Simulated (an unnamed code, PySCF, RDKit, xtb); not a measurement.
# C2H6BrClSi: ranking a sample of isomers, part 2 of 2

A sample of isomers of C2H6BrClSi is drawn. Aim: find which of them has the lowest free energy at 298.15 K, then its properties. The sample is small against all isomers, and the most stable one of this formula need not be in it. One structure proposed beforehand is put among the starts (marked given), to see whether the search confirms or beats it.

xtb, the unnamed code and PySCF; isolated molecules. Earlier steps stand in the parts before.

### 10 c547a at MP2/def2-TZVPP

input.yaml reads:

```yaml
crystal:
  periodic: [false, false, false]
  atoms:
    - {symbol: C, position_ang: [-0.812975, 1.704707, -2.139139]}
    - {symbol: C, position_ang: [0.112269, 0.715961, 0.685006]}
    - {symbol: Br, position_ang: [2.449182, 1.134513, -1.670830]}
    - {symbol: Cl, position_ang: [-0.007491, -1.376518, -1.744951]}
    - {symbol: Si, position_ang: [0.325935, 0.596406, -1.163571]}
    - {symbol: H, position_ang: [-0.640340, 1.582591, -3.218744]}
    - {symbol: H, position_ang: [-0.636404, 2.759101, -1.873680]}
    - {symbol: H, position_ang: [-1.863686, 1.454243, -1.921221]}
    - {symbol: H, position_ang: [-0.918290, 0.444876, 0.965526]}
    - {symbol: H, position_ang: [0.806095, 0.034579, 1.199389]}
    - {symbol: H, position_ang: [0.314663, 1.743872, 1.025319]}
basis:
  gaussian:
    orbitals: def2-TZVPP
correlation:
  method: mp2
  frozen_orbitals: {Br: 9, H: 0, Cl: 5, C: 1, Si: 5}
```

Started as:

```bash
$ dft run input.yaml --threads 2 --pin off --max-ram 4350MiB --events-out events.jsonl --progress --plain --runs-dir runs
```

Log:

```text
Warning: RAYON_NUM_THREADS=2 ignored (pool sized by the plan → 2); use --threads N
Functional definition: HF
  name "HF"
  exchange = exact_x
  correlation = 0
1643 factors; integrals over basis functions are off by at most 1.1e-3 eV
mean field evaluation 1: about -92522.8489 eV, gradient 3.3e1 eV
mean field evaluation 2: about -92523.0939 eV, gradient 3.4e1 eV
mean field evaluation 4: about -92526.0700 eV, gradient 3.0e0 eV
mean field evaluation 8: about -92526.1169 eV, gradient 1.7e-1 eV
mean field -92526.11703157 eV, -3400.2720844557 hartree, gradient 2.8e-6 eV, S^2 0.000000; 0 other end points of the search recorded, 0 dependent functions left out
21 core orbitals not correlated: weight in the atoms' cores, before any rotation towards them, 1.000 or more for the frozen orbitals, at most 0.000 for the correlated occupied ones
reference -92526.11703157 eV, -3400.2720844557 hartree; 21, 21 occupied and 236, 236 virtual orbitals, 1643 factors
second order -25.57578741 eV of doubles, -0.00000000 eV of singles
Total energy: -92551.69281898 eV, -3401.2119773069 hartree
```

Run time: 21 s. Hardware: 2 threads of Intel Xeon at 2.50GHz (Skylake/Cascade Lake), shared host; peak memory 0.81 GiB.

### 11 c589b at CCSD(T)/def2-SVP

input.yaml reads:

```yaml
crystal:
  periodic: [false, false, false]
  atoms:
    - {symbol: C, position_ang: [0.588839, -0.123544, -0.892449]}
    - {symbol: C, position_ang: [-0.570817, -0.080602, 0.108942]}
    - {symbol: Br, position_ang: [0.997602, -2.127695, 2.272428]}
    - {symbol: Cl, position_ang: [1.223905, 1.382913, 2.350196]}
    - {symbol: Si, position_ang: [-0.062759, -0.187692, 1.906308]}
    - {symbol: H, position_ang: [1.295039, 0.702134, -0.714729]}
    - {symbol: H, position_ang: [0.223630, -0.039402, -1.927707]}
    - {symbol: H, position_ang: [1.150971, -1.066492, -0.808321]}
    - {symbol: H, position_ang: [-1.147935, 0.856288, 0.004884]}
    - {symbol: H, position_ang: [-1.282841, -0.905806, -0.071302]}
    - {symbol: H, position_ang: [-1.206619, -0.119789, 2.846482]}
basis:
  gaussian:
    orbitals: def2-SVP
correlation:
  method: ccsd_t
  frozen_orbitals: {Br: 9, H: 0, Cl: 5, C: 1, Si: 5}
```

Started as:

```bash
$ dft run input.yaml --threads 2 --pin off --max-ram 4350MiB --events-out events.jsonl --progress --plain --runs-dir runs
```

Log (excerpt; [...] marks lines left out):

```text
Warning: RAYON_NUM_THREADS=2 ignored (pool sized by the plan → 2); use --threads N
[... 2 set-up lines as earlier in the session ...]
[...]
1238 factors; integrals over basis functions are off by at most 1.4e-3 eV
[...]
mean field -92507.41126687 eV, -3399.5846602821 hartree, gradient 9.1e-6 eV, S^2 0.000000; 0 other end points of the search recorded, 0 dependent functions left out
21 core orbitals not correlated: weight in the atoms' cores, before any rotation towards them, 1.000 or more for the frozen orbitals, at most 0.000 for the correlated occupied ones
reference -92507.41126687 eV, -3399.5846602821 hartree; 21, 21 occupied and 84, 84 virtual orbitals, 1238 factors
second order -20.34132159 eV of doubles, -0.00000000 eV of singles
cycle   1  -21.22421871 eV  change   -8.8e-1 eV  update   8.6e-2
[...]
cycle   7  -21.76445138 eV  change    2.5e-5 eV  update   4.8e-5
perturbative correction -0.55958463 eV, -0.0205643560 hartree
Total energy: -92529.73530288 eV, -3400.4050534738 hartree
```

Wall time 32 s (2 threads of Intel Xeon at 2.50GHz (Skylake/Cascade Lake), shared host); peak memory 0.73 GiB.

### 12 The ranking

Energies in kcal/mol from c547a; G adds the thermal terms to the CCSD(T)/def2-SVP + MP2/def2-TZVPP - MP2/def2-SVP energy. The columns left of the relaxed level are at the tight-binding geometries.

```tsv
label	SMILES	spin	GFN2-xTB	HF/STO-3G	r2SCAN-D4/def2-SVP	B3LYP-D3(BJ)/def2-SVP	HF/def2-SVP	MP2/def2-SVP	CCSD(T)/def2-SVP + MP2/def2-TZVPP - MP2/def2-SVP	G	share at equilibrium	T1
c547a	C[Si](C)(Cl)Br	singlet	0.0	0.0	0.0	0.0	0.0	0.0	0.0	0.0	100.0 %	0.007
c589b	CC[Si@H](Cl)Br	singlet	-5.5	13.9	14.4	12.8	12.6	12.6	14.5	15.1	< 0.1 %	0.007
c589a	CC[Si@H](Cl)Br	singlet	-5.8	14.2	15.0	13.3	12.7	13.1	14.7	15.2	< 0.1 %	0.007
```

Lowest found: c547a, `C[Si](C)(Cl)Br`, a singlet. Bond lengths: C1–Si5 1.865 Å, C2–Si5 1.865 Å, Br3–Si5 2.248 Å, Cl4–Si5 2.084 Å, C1–H6 1.100 Å, C1–H7 1.102 Å, C1–H8 1.102 Å, C2–H9 1.102 Å, C2–H10 1.100 Å, C2–H11 1.102 Å. Some angles: C1–Si5–C2 114.2°, C1–Si5–Br3 108.5°, C1–Si5–Cl4 108.6°, C2–Si5–Br3 108.5°, C2–Si5–Cl4 108.6°, Br3–Si5–Cl4 108.3°, Si5–C1–H6 110.6°, Si5–C1–H7 110.2°, Si5–C1–H8 110.1°, Si5–C2–H9 110.1°.

```xyz
11

C    -0.8130    1.7047   -2.1391
C     0.1123    0.7160    0.6850
Br    2.4492    1.1345   -1.6708
Cl   -0.0075   -1.3765   -1.7450
Si    0.3259    0.5964   -1.1636
H    -0.6403    1.5826   -3.2187
H    -0.6364    2.7591   -1.8737
H    -1.8637    1.4542   -1.9212
H    -0.9183    0.4449    0.9655
H     0.8061    0.0346    1.1994
H     0.3147    1.7439    1.0253
```

### 13 Density, orbitals and dipole (PBE0/def2-SVPD)

input.yaml reads:

```yaml
basis:
  gaussian:
    orbitals: def2-SVPD
crystal:
  periodic: [false, false, false]
  atoms:
    - symbol: C
      position_ang: [-0.812975, 1.704707, -2.139139]
    - symbol: C
      position_ang: [0.112269, 0.715961, 0.685006]
    - symbol: Br
      position_ang: [2.449182, 1.134513, -1.670830]
    - symbol: Cl
      position_ang: [-0.007491, -1.376518, -1.744951]
    - symbol: Si
      position_ang: [0.325935, 0.596406, -1.163571]
    - symbol: H
      position_ang: [-0.640340, 1.582591, -3.218744]
    - symbol: H
      position_ang: [-0.636404, 2.759101, -1.873680]
    - symbol: H
      position_ang: [-1.863686, 1.454243, -1.921221]
    - symbol: H
      position_ang: [-0.918290, 0.444876, 0.965526]
    - symbol: H
      position_ang: [0.806095, 0.034579, 1.199389]
    - symbol: H
      position_ang: [0.314663, 1.743872, 1.025319]
hamiltonian:
  xc: {name: PBE0}
output: {forces: true, orbitals: {seedname: orbitals}}
```

Started as:

```bash
$ dft run input.yaml --threads 2 --pin off --max-ram 4350MiB --events-out events.jsonl --progress --plain --runs-dir runs
```

Log (excerpt; [...] marks lines left out):

```text
Warning: RAYON_NUM_THREADS=2 ignored (pool sized by the plan → 2); use --threads N
Functional definition: PBE0
  name "PBE0"
[...]
1746 factors; integrals over basis functions are off by at most 1.1e-3 eV
[...]
mean field -92588.05884751 eV, -3402.5484042058 hartree, gradient 4.3e-5 eV, S^2 0.000000; 0 other end points of the search recorded, 0 dependent functions left out
[...]
reference -92588.05889186 eV, -3402.5484058354 hartree; 42, 42 occupied and 138, 138 virtual orbitals, 1746 factors
Total energy: -92588.05889186 eV, -3402.5484058354 hartree
Atom 0 at    -0.812975     1.704707    -2.139139 Å, force     0.046943    -0.056214    -0.016973 eV/Å
Atom 1 at     0.112269     0.715961     0.685006 Å, force     0.036905    -0.046335    -0.046393 eV/Å
Atom 2 at     2.449182     1.134513    -1.670830 Å, force    -0.125252    -0.074522     0.014989 eV/Å
Atom 3 at    -0.007491    -1.376518    -1.744951 Å, force     0.039621     0.013442    -0.008431 eV/Å
Atom 4 at     0.325935     0.596406    -1.163571 Å, force    -0.035270     0.197231     0.080689 eV/Å
Atom 5 at    -0.640340     1.582591    -3.218744 Å, force    -0.018896     0.015928     0.042828 eV/Å
Atom 6 at    -0.636404     2.759101    -1.873680 Å, force    -0.003823    -0.056257    -0.006283 eV/Å
Atom 7 at    -1.863686     1.454243    -1.921221 Å, force     0.054293     0.009248    -0.008211 eV/Å
Atom 8 at    -0.918290     0.444876     0.965526 Å, force     0.051093     0.012764    -0.018470 eV/Å
Atom 9 at     0.806095     0.034579     1.199389 Å, force    -0.035228     0.033929    -0.007596 eV/Å
Atom 10 at     0.314663     1.743872     1.025319 Å, force    -0.010385    -0.049213    -0.026148 eV/Å
Dipole moment:    -0.363665     0.323291     0.232309 e Å
```

It took 16 s on 2 threads of Intel Xeon at 2.50GHz (Skylake/Cascade Lake), shared host; peak memory 0.61 GiB.

### 14 Electronic excitations (TD-PBE0/def2-SVPD)

An in-house driver calls PySCF's response routines at TD-PBE0/def2-SVPD; it has no typed input.

Log:

```text
coarse grid: 45256 points
cycle   1  E = -3402.4998412287  dE = -8.557e-01  |g| = 4.275e-01  |ddm| = 4.354e+00
cycle   2  E = -3402.4962970882  dE =  3.544e-03  |g| = 4.382e-01  |ddm| = 1.231e+00
cycle   3  E = -3402.5480975731  dE = -5.180e-02  |g| = 4.064e-02  |ddm| = 6.562e-01
cycle   4  E = -3402.5484769999  dE = -3.794e-04  |g| = 1.298e-02  |ddm| = 9.426e-02
cycle   5  E = -3402.5485231391  dE = -4.614e-05  |g| = 4.628e-03  |ddm| = 2.916e-02
cycle   6  E = -3402.5485294988  dE = -6.360e-06  |g| = 1.184e-03  |ddm| = 8.150e-03
final grid: 91400 points
cycle   7  E = -3402.5484405377  dE =  1.007e-09  |g| = 1.280e-03  |ddm| = 5.946e-03
cycle   8  E = -3402.5484403960  dE =  1.417e-07  |g| = 1.472e-03  |ddm| = 3.842e-03
cycle   9  E = -3402.5484409052  dE = -5.092e-07  |g| = 1.273e-04  |ddm| = 2.043e-03
cycle  10  E = -3402.5484409099  dE = -4.738e-09  |g| = 9.755e-06  |ddm| = 2.155e-04
cycle  11  E = -3402.5484409100  dE = -1.273e-11  |g| = 3.135e-06  |ddm| = 2.145e-05
converged SCF energy = -3402.5484409100

Static polarisability (au): isotropic 85.729, principal 80.739 83.470 92.977

Singlet excitations
state   eV       nm        f      main configurations
  1   6.8773    180.3   0.02520   H->L 0.92
  2   7.0149    176.7   0.03832   H-1->L 0.92
  3   7.5889    163.4   0.00018   H-2->L 0.75, H->L+2 0.14
  4   7.6700    161.6   0.09228   H->L+1 0.80
  5   7.7381    160.2   0.00018   H->L+2 0.76, H->L+1 0.09, H-2->L 0.09
  6   7.7922    159.1   0.02953   H-1->L+1 0.86
  7   7.8795    157.4   0.02407   H-3->L 0.60, H-1->L+2 0.28
  8   7.9359    156.2   0.08848   H-1->L+2 0.62, H-3->L 0.21

Triplet excitations (Tamm-Dancoff, eV): 6.4461 6.4855 7.2322
```

The roots found:

```tsv
excited state	energy (eV)	strength
1	6.877	0.0252
2	7.015	0.0383
3	7.589	0.0002
4	7.670	0.0923
5	7.738	0.0002
6	7.792	0.0295
7	7.880	0.0241
8	7.936	0.0885
```

### 15 NMR shieldings (GIAO PBE0/pcSseg-1)

An in-house driver calls PySCF's response routines at GIAO PBE0/pcSseg-1; it has no typed input.

Log:

```text
coarse grid: 45256 points
cycle   1  E = -3402.7617725775  dE = -9.611e-01  |g| = 8.015e-01  |ddm| = 3.036e+00
cycle   2  E = -3402.7608508150  dE =  9.218e-04  |g| = 5.621e-01  |ddm| = 8.738e-01
cycle   3  E = -3402.8177016363  dE = -5.685e-02  |g| = 1.302e-01  |ddm| = 5.783e-01
cycle   4  E = -3402.8218647229  dE = -4.163e-03  |g| = 1.994e-02  |ddm| = 1.385e-01
cycle   5  E = -3402.8219253231  dE = -6.060e-05  |g| = 4.780e-03  |ddm| = 2.120e-02
cycle   6  E = -3402.8219313109  dE = -5.988e-06  |g| = 1.021e-03  |ddm| = 7.062e-03
final grid: 91400 points
cycle   7  E = -3402.8219058136  dE =  1.395e-07  |g| = 1.350e-03  |ddm| = 3.098e-03
cycle   8  E = -3402.8219054758  dE =  3.379e-07  |g| = 1.806e-03  |ddm| = 3.427e-03
cycle   9  E = -3402.8219062852  dE = -8.094e-07  |g| = 6.491e-05  |ddm| = 1.918e-03
cycle  10  E = -3402.8219062863  dE = -1.151e-09  |g| = 1.598e-05  |ddm| = 9.451e-05
cycle  11  E = -3402.8219062864  dE = -6.185e-11  |g| = 1.588e-06  |ddm| = 1.789e-05
converged SCF energy = -3402.8219062864

GIAO shielding tensors (ppm)
atom      isotropic    diamagn.    paramagn.     s11        s22        s33       span
  0 C      174.051     254.446     -80.394    162.234    171.090    188.829     26.595
  1 C      174.051     256.494     -82.443    162.233    171.093    188.827     26.594
  2 Br    2471.736    3125.017    -653.281   2189.277   2406.726   2819.205    629.928
  3 Cl     855.250    1149.283    -294.033    747.688    841.448    976.614    228.927
  4 Si     288.755     877.129    -588.375    281.872    286.311    298.081     16.210
  5 H       30.271      26.898       3.373     26.339     28.345     36.130      9.791
  6 H       30.633      28.340       2.293     26.343     28.496     37.061     10.718
  7 H       30.624      29.966       0.658     26.268     27.921     37.684     11.416
  8 H       30.624      31.865      -1.240     26.269     27.921     37.683     11.415
  9 H       30.271      31.331      -1.060     26.340     28.343     36.130      9.789
 10 H       30.633      30.224       0.410     26.341     28.498     37.061     10.720
```

Isotropic shieldings, averaged over atoms that the bond graph makes equivalent (absolute, not shifts; non-relativistic, which misses 10 ppm and more beside bromine and heavier atoms):

```tsv
atoms	shielding (ppm)
C1, C2	174.1
Br3	2471.7
Cl4	855.2
Si5	288.8
H6, H7, H8, H9, H10, H11	30.51
```

### 16 The cation at the same geometry (PBE0/def2-SVPD)

input.yaml reads:

```yaml
crystal:
  periodic: [false, false, false]
  atoms:
    - {symbol: C, position_ang: [-0.812975, 1.704707, -2.139139]}
    - {symbol: C, position_ang: [0.112269, 0.715961, 0.685006]}
    - {symbol: Br, position_ang: [2.449182, 1.134513, -1.670830]}
    - {symbol: Cl, position_ang: [-0.007491, -1.376518, -1.744951]}
    - {symbol: Si, position_ang: [0.325935, 0.596406, -1.163571]}
    - {symbol: H, position_ang: [-0.640340, 1.582591, -3.218744]}
    - {symbol: H, position_ang: [-0.636404, 2.759101, -1.873680]}
    - {symbol: H, position_ang: [-1.863686, 1.454243, -1.921221]}
    - {symbol: H, position_ang: [-0.918290, 0.444876, 0.965526]}
    - {symbol: H, position_ang: [0.806095, 0.034579, 1.199389]}
    - {symbol: H, position_ang: [0.314663, 1.743872, 1.025319]}
basis:
  gaussian:
    orbitals: def2-SVPD
total_charge: 1
magnetization:
  spin_polarized: true
  initial_magnetization: 1
hamiltonian:
  xc: {name: PBE0}
```

Started as:

```bash
$ dft run input.yaml --threads 2 --pin off --max-ram 4350MiB --events-out events.jsonl --progress --plain --runs-dir runs
```

Log:

```text
Warning: RAYON_NUM_THREADS=2 ignored (pool sized by the plan → 2); use --threads N
[... 2 set-up lines as earlier in the session ...]
  parameter a = 0.25
  parameter kappa = 0.804
  parameter beta = 0.06672455060314922
  exchange = (1 - a)*pbe_x(kappa = kappa, mu = beta*pi^2/3) + a*exact_x
  correlation = pbe_c(beta = beta)
1746 factors; integrals over basis functions are off by at most 1.1e-3 eV
mean field evaluation 1: about -92565.0793 eV, gradient 5.0e1 eV
mean field evaluation 2: about -92550.1726 eV, gradient 6.6e1 eV
mean field evaluation 4: about -92577.3115 eV, gradient 4.7e0 eV
mean field evaluation 8: about -92577.4317 eV, gradient 4.5e-1 eV
mean field evaluation 16: about -92577.4665 eV, gradient 2.4e-2 eV
mean field evaluation 32: about -92577.7539 eV, gradient 1.1e-5 eV
mean field -92577.75392457 eV, -3402.1697052724 hartree, gradient 3.1e-6 eV, S^2 0.754732; 7 other end points of the search recorded, 0 dependent functions left out
reference -92577.75397311 eV, -3402.1697070565 hartree; 42, 41 occupied and 138, 139 virtual orbitals, 1746 factors
Total energy: -92577.75397311 eV, -3402.1697070565 hartree
```

Run time: 76 s. Hardware: 2 threads of Intel Xeon at 2.50GHz (Skylake/Cascade Lake), shared host; peak memory 0.88 GiB.

Difference from the parent: 10.30 eV.

### 17 The anion at the same geometry (PBE0/def2-SVPD)

input.yaml: that of step 16 with these lines changed.

```diff
@@ -17,3 +17,3 @@
     orbitals: def2-SVPD
-total_charge: 1
+total_charge: -1
 magnetization:
@@ -23 +23,3 @@
   xc: {name: PBE0}
+scf:
+  lower_state_search: off
```

Started as:

```bash
$ dft run input.yaml --threads 2 --pin off --max-ram 4350MiB --events-out events.jsonl --progress --plain --runs-dir runs
```

Log (excerpt; [...] marks lines left out):

```text
Warning: RAYON_NUM_THREADS=2 ignored (pool sized by the plan → 2); use --threads N
[... 2 set-up lines as earlier in the session ...]
[...]
1746 factors; integrals over basis functions are off by at most 1.1e-3 eV
[...]
a density is far from that of the atoms, so the factors are made again for it
1775 factors; integrals over basis functions are off by at most 1.1e-3 eV
[...]
mean field -92586.97698283 eV, -3402.5086464120 hartree, gradient 4.8e-6 eV, S^2 0.750831; 0 other end points of the search recorded, 0 dependent functions left out
reference -92586.97702251 eV, -3402.5086478700 hartree; 43, 42 occupied and 137, 138 virtual orbitals, 1775 factors
Total energy: -92586.97702251 eV, -3402.5086478700 hartree
Checks for a lower state left out: stability, starts, cluster_reference, orbital_swaps, neighbouring_geometries, increment
```

It took 26 s on 2 threads of Intel Xeon at 2.50GHz (Skylake/Cascade Lake), shared host; peak memory 0.68 GiB.

Parent less the species with the added electron: -1.08 eV. The extra electron isn't bound at this geometry, so the number measures the basis, not the molecule.

### 18 The triplet at the same geometry (PBE0/def2-SVPD)

input.yaml: that of step 17 with these lines changed.

```diff
@@ -17,9 +17,6 @@
     orbitals: def2-SVPD
-total_charge: -1
 magnetization:
   spin_polarized: true
-  initial_magnetization: 1
+  initial_magnetization: 2
 hamiltonian:
   xc: {name: PBE0}
-scf:
-  lower_state_search: off
```

Started as:

```bash
$ dft run input.yaml --threads 2 --pin off --max-ram 4350MiB --events-out events.jsonl --progress --plain --runs-dir runs
```

Log (excerpt; [...] marks lines left out):

```text
Warning: RAYON_NUM_THREADS=2 ignored (pool sized by the plan → 2); use --threads N
[... 7 set-up lines as earlier in the session ...]
1746 factors; integrals over basis functions are off by at most 1.1e-3 eV
mean field evaluation 1: about -92572.2297 eV, gradient 4.2e1 eV
mean field evaluation 2: about -92558.5078 eV, gradient 6.0e1 eV
mean field evaluation 4: about -92581.2239 eV, gradient 4.1e0 eV
mean field evaluation 8: about -92581.3760 eV, gradient 3.6e-1 eV
mean field evaluation 16: about -92581.3778 eV, gradient 5.1e-3 eV
mean field evaluation 32: about -92581.4421 eV, gradient 1.7e-2 eV
mean field evaluation 64: about -92580.6184 eV, gradient 6.3e0 eV
mean field -92581.44218927 eV, -3402.3052465003 hartree, gradient 8.9e-6 eV, S^2 2.004135; 7 other end points of the search recorded, 0 dependent functions left out
reference -92581.44223153 eV, -3402.3052480534 hartree; 43, 41 occupied and 137, 139 virtual orbitals, 1746 factors
Total energy: -92581.44223153 eV, -3402.3052480534 hartree
```

Run time: 1.9 min. Hardware: 2 threads of Intel Xeon at 2.50GHz (Skylake/Cascade Lake), shared host; peak memory 0.97 GiB.

It lies 6.62 eV above the singlet.

### 19 Results

This closing draws on all 2 parts.

| quantity | value |
| --- | --- |
| lowest structure found | C[Si](C)(Cl)Br, singlet |
| next finalist | CC[Si@H](Cl)Br, singlet, 15.1 kcal/mol higher in G |
| share at equilibrium, among the finalists | 100.0 % |
| funnel | 41 starts, 41 minima at GFN2-xTB, 14 screening runs, 3 relaxed, 3 ranked |
| dipole moment (PBE0/def2-SVPD) | 2.59 D |
| HOMO energy (PBE0/def2-SVPD) | -8.36 eV |
| LUMO energy (PBE0/def2-SVPD) | -0.06 eV |
| HOMO–LUMO gap (PBE0/def2-SVPD) | 8.29 eV |
| lowest excitation (TD-PBE0/def2-SVPD) | 6.88 eV (f = 0.025) |
| strongest of the states computed, same level | 7.67 eV (f = 0.092) |
| lowest triplet excitation, same level, Tamm-Dancoff | 6.45 eV |
| vertical ionisation energy | 10.30 eV |
| vertical electron affinity | -1.08 eV (unbound: the value depends on the basis) |
| vertical triplet less singlet | +6.62 eV |

**Reading.** The lowest structure found is `C[Si](C)(Cl)Br`. The margin of 15.1 kcal/mol over the next finalist is beyond the usual error of the last level; it says nothing of structures that weren't ranked. HF/STO-3G, r2SCAN-D4/def2-SVP, B3LYP-D3(BJ)/def2-SVP, HF/def2-SVP and MP2/def2-SVP already put its bonding pattern lowest among the structures in one piece; GFN2-xTB favours the singlet CC[Si@H](Cl)Br. 5 minima inside the window were never screened. The search beats the structure proposed beforehand. The search is not exhaustive (a finite list of starts, one conformer a finalist), so a lower isomer can't be ruled out. Only 14 drawn patterns were tried, so whole families of isomers are missing, and the result ranks this sample alone.
